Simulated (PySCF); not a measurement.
**ZnS with other numerical set-ups**

The method stays; parts of the set-up, such as the basis or the Hamiltonian, are changed.

The runs use PySCF 2.14.0; each script names its method and basis.

2 further runs of the same task are left out: 2 that didn't finish.

### 1 The system as given

ZnS: 2 atoms, charge 0, spin multiplicity 1.

Bond lengths: Zn1–S2 2.023 Å.

### 2 The base run

Input file input.py:

```python
from pyscf import gto, scf, mp

mol = gto.M(
    atom='Zn 0 0 0; S 0 0 2.023',
    basis='pcseg-1',
    charge=0,
    spin=0,
    verbose=3,
)
mf = scf.RHF(mol)
mf.kernel()
mp.MP2(mf, frozen=10).kernel()
mf.dip_moment()
print('orbital energies (hartree):', mf.mo_energy[..., max(0, mol.nelec[1]-3):mol.nelec[0]+3].round(4))
```

Started as:

```bash
> OMP_NUM_THREADS=1 python input.py
```

The log of this run is left out.

Base result: E(SCF) = -2175.022360 Eh, E(MP2) − E(SCF) = -0.42815 Eh, μ = 7.99 D (of the SCF density).

The bond length is a typed value, not an optimised one.

### 3 6-31g*

Variant 1 changes basis set: pcseg-1 → 6-31g*.

input.py: that of step 2 with these lines changed.

```diff
@@ -4,3 +4,3 @@
     atom='Zn 0 0 0; S 0 0 2.023',
-    basis='pcseg-1',
+    basis='6-31g*',
     charge=0,
```

Started as:

```bash
> OMP_NUM_THREADS=1 python input.py
```

The program printed:

```text
converged SCF energy = -2174.95353373599
E(RMP2) = -2175.37027035143  E_corr = -0.416736615444121
E(SCS-RMP2) = -2175.33646619215  E_corr = -0.382932456166145
Dipole moment(X, Y, Z, Debye):  0.00000, -0.00000, -7.50584
orbital energies (hartree): [-0.3771 -0.3173 -0.3173 -0.0499  0.0628  0.0628]
```

It took 1 s on 1 thread of Arm Neoverse V2, shared host.

This run: E(SCF) = -2174.953534 Eh (+1.8729 eV from the base), E(MP2) − E(SCF) = -0.41674 Eh, μ = 7.51 D (of the SCF density).

### 4 Ano-rcc-vdzp (X2C on)

Variant 2 changes basis set: pcseg-1 → ano-rcc-vdzp; spin-free X2C: off → on.

input.py: that of step 2 with these lines changed.

```diff
@@ -4,3 +4,3 @@
     atom='Zn 0 0 0; S 0 0 2.023',
-    basis='pcseg-1',
+    basis='ano-rcc-vdzp',
     charge=0,
@@ -10,2 +10,3 @@
 mf = scf.RHF(mol)
+mf = mf.sfx2c1e()
 mf.kernel()
```

Started as:

```bash
> OMP_NUM_THREADS=1 python input.py
```

The program printed:

```text
converged SCF energy = -2192.85002122058
E(RMP2) = -2193.56360795697  E_corr = -0.713586736388077
E(SCS-RMP2) = -2193.48935282534  E_corr = -0.639331604762585
Dipole moment(X, Y, Z, Debye):  0.00000,  0.00000, -7.04735
orbital energies (hartree): [-0.3934 -0.325  -0.325  -0.0517  0.0753  0.0753]
```

Run time: 5.3 s. Hardware: 1 thread of Arm Neoverse V2, shared host; peak memory 0.15 GiB.

Result: E(SCF) = -2192.850021 Eh, E(MP2) − E(SCF) = -0.71359 Eh, μ = 7.05 D (of the SCF density).

### 5 Spin-free X2C on

Variant 3 changes spin-free X2C: off → on.

input.py: that of step 2 with these lines changed.

```diff
@@ -10,2 +10,3 @@
 mf = scf.RHF(mol)
+mf = mf.sfx2c1e()
 mf.kernel()
```

Started as:

```bash
> OMP_NUM_THREADS=1 python input.py
```

The program printed:

```text
converged SCF energy = -2189.2415427661
E(RMP2) = -2189.6682617215  E_corr = -0.426718955396445
E(SCS-RMP2) = -2189.62957621999  E_corr = -0.388033453881966
Dipole moment(X, Y, Z, Debye):  0.00000,  0.00000, -7.77358
orbital energies (hartree): [-0.3816 -0.3186 -0.3186 -0.0417  0.2088  0.2088]
```

It took 1 s on 1 thread of Arm Neoverse V2, shared host.

Outcome: E(SCF) = -2189.241543 Eh, E(MP2) − E(SCF) = -0.42672 Eh, μ = 7.77 D (of the SCF density).

### 6 6-31g

Variant 4 changes basis set: pcseg-1 → 6-31g.

input.py: that of step 2 with these lines changed.

```diff
@@ -4,3 +4,3 @@
     atom='Zn 0 0 0; S 0 0 2.023',
-    basis='pcseg-1',
+    basis='6-31g',
     charge=0,
```

Started as:

```bash
> OMP_NUM_THREADS=1 python input.py
```

The program printed:

```text
converged SCF energy = -2174.93690366307
E(RMP2) = -2175.241140717  E_corr = -0.304237053928355
E(SCS-RMP2) = -2175.21560082288  E_corr = -0.278697159807068
Dipole moment(X, Y, Z, Debye):  0.00000,  0.00000, -7.62490
orbital energies (hartree): [-0.373  -0.3215 -0.3215 -0.0526  0.0611  0.0611]
```

It took 0.89 s on 1 thread of Arm Neoverse V2, shared host.

Result: E(SCF) = -2174.936904 Eh (+2.3254 eV from the base), E(MP2) − E(SCF) = -0.30424 Eh, μ = 7.62 D (of the SCF density).

### 7 Density fitting auto

Variant 5 changes density fitting: none → auto.

input.py: that of step 2 with these lines changed.

```diff
@@ -10,2 +10,3 @@
 mf = scf.RHF(mol)
+mf = mf.density_fit()
 mf.kernel()
```

Started as:

```bash
> OMP_NUM_THREADS=1 python input.py
```

The program printed:

```text
WARN: Even tempered Gaussians are generated as DF auxbasis for  Zn S

converged SCF energy = -2175.02233739826
E(DFRMP2) = -2175.45044631805  E_corr = -0.428108919785403
E(SCS-DFRMP2) = -2175.41144171738  E_corr = -0.389104319118551
Dipole moment(X, Y, Z, Debye):  0.00000,  0.00000, -7.99577
orbital energies (hartree): [-0.3778 -0.3169 -0.3169 -0.0418  0.2101  0.2101]
```

It took 0.82 s on 1 thread of Arm Neoverse V2, shared host.

Outcome: E(SCF) = -2175.022337 Eh (+0.0006 eV from the base), E(MP2) − E(SCF) = -0.42811 Eh, μ = 8.00 D (of the SCF density).

### 8 Side by side

| run | E(SCF) (hartree) | from base (eV) | gap (eV) | SCF dipole (D) | functions | after the SCF |
| --- | --- | --- | --- | --- | --- | --- |
| base | -2175.022360 | 0 | 7.49 | 7.99 | 49 | MP2 correlation -11.651 eV, core frozen |
| 6-31g* | -2174.953534 | +1.8729 | 7.28 | 7.51 | 52 | MP2 correlation -11.340 eV, core frozen |
| ano-rcc-vdzp (X2C on) | -2192.850021 | not comparable | 7.44 | 7.05 | 52 | MP2 correlation -19.418 eV, core frozen |
| spin-free X2C on | -2189.241543 | -386.9237 | 7.53 | 7.77 | 49 | MP2 correlation -11.612 eV, core frozen |
| 6-31g | -2174.936904 | +2.3254 | 7.32 | 7.62 | 40 | MP2 correlation -8.279 eV, core frozen |
| density fitting auto | -2175.022337 | +0.0006 | 7.49 | 8.00 | 49 | MP2 correlation -11.649 eV, core frozen |

Wall time on 1 thread of Arm Neoverse V2, shared host, start-up included: base 1 s; 6-31g* 1 s; ano-rcc-vdzp (X2C on) 5.3 s; spin-free X2C on 1 s; 6-31g 0.89 s; density fitting auto 0.82 s.

The largest comparable shift of the SCF energy, -386.924 eV, comes with the run “spin-free X2C on”. 6-31g* (52 functions) gives an energy 1.87 eV higher than pcseg-1 (49); size alone doesn't order basis sets of different families. Scalar relativity lowers the total energy by 386.92 eV, nearly all of it in the inner shells; a basis contracted without relativity catches only part of it. 6-31g (40 functions) gives an energy 2.33 eV higher than pcseg-1 (49). The dearest run is “ano-rcc-vdzp (X2C on)”, at 5.3 s against 1 s.
